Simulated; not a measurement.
ClF₂HSSn, SMILES [F][Sn]([F])([SH])[Cl], a rigid torsion scan

Run with an electronic-structure code through its Python package.

`clf2hssn_torsion.py`
```python
# -*- coding: utf-8 -*-
'''Energy of ClF2HSSn as one group turns about a bond.'''

import dft as az
from ase import Atoms


def main():
    atoms = Atoms(['F', 'Sn', 'F', 'S', 'Cl', 'H'], positions=[
        (-1.9657, 0.2349, -1.2342),
        (-0.5393, -0.1198, -0.0505),
        (-1.0991, 0.2548, 1.7684),
        (1.4368, 1.2695, -0.6342),
        (0.0545, -2.3954, -0.2703),
        (2.1549, 0.6919, 0.3746),
    ])

    # start the scan from a relaxed geometry
    first = (
        az.Crystal.molecule_from_ase(atoms).calculation()
        .basis(gaussian='def2-SVP')  # atom-centred Gaussian functions
        .functional('R2SCAN0')
        .relax(force_tolerance=0.02, max_steps=80)  # relax until the tolerances are met
    )
    atoms.positions = first.run(threads=1, pin='off').report['positions_ang']

    start = atoms.get_dihedral(0, 1, 3, 5)
    energies = {}
    for turn in range(0, 360, 40):
        turned = atoms.copy()
        turned.set_dihedral(0, 1, 3, 5, start + turn, indices=[3, 5])
        calc = (
            az.Crystal.molecule_from_ase(turned).calculation()
            .basis(gaussian='def2-SVP')
            .functional('R2SCAN0')
        )
        energies[round((start + turn) % 360)] = calc.run(threads=1, pin='off').report['free_energy_ev']
    floor = min(energies.values())
    print('dihedral F0-Sn1-S3-H5 (deg)   E - E(min) (kcal/mol)')
    for angle, e in sorted(energies.items()):
        print(f'{angle:8d} {23.060548 * (e - floor):14.3f}  ' + '#' * int(30 * (e - floor) / max(max(energies.values()) - floor, 1e-9)))


if __name__ == '__main__':
    main()
```

`python clf2hssn_torsion.py` gives:
```text
dihedral F0-Sn1-S3-H5 (deg)   E - E(min) (kcal/mol)
      22          0.000
      62          0.227  ###############
     102          0.342  #######################
     142          0.328  ######################
     182          0.198  #############
     222          0.243  ################
     262          0.430  #############################
     302          0.443  ##############################
     342          0.145  #########
```

Notes:
- The scan is rigid and the energies are electronic, in a modest basis. With rigid groups the curve can differ much from the relaxed path, the start wasn't checked as a minimum of this torsion, and equivalent turns needn't return to the same energy.
- def2 sets replace the cores of elements past krypton by effective core potentials.
- Wall time of the script: 2.2 min on 1 thread of Arm Neoverse V1 (shared host), peak memory 0.32 GiB.

(A comment or docstring line of the script was reworded after the run, the code is as it ran.)
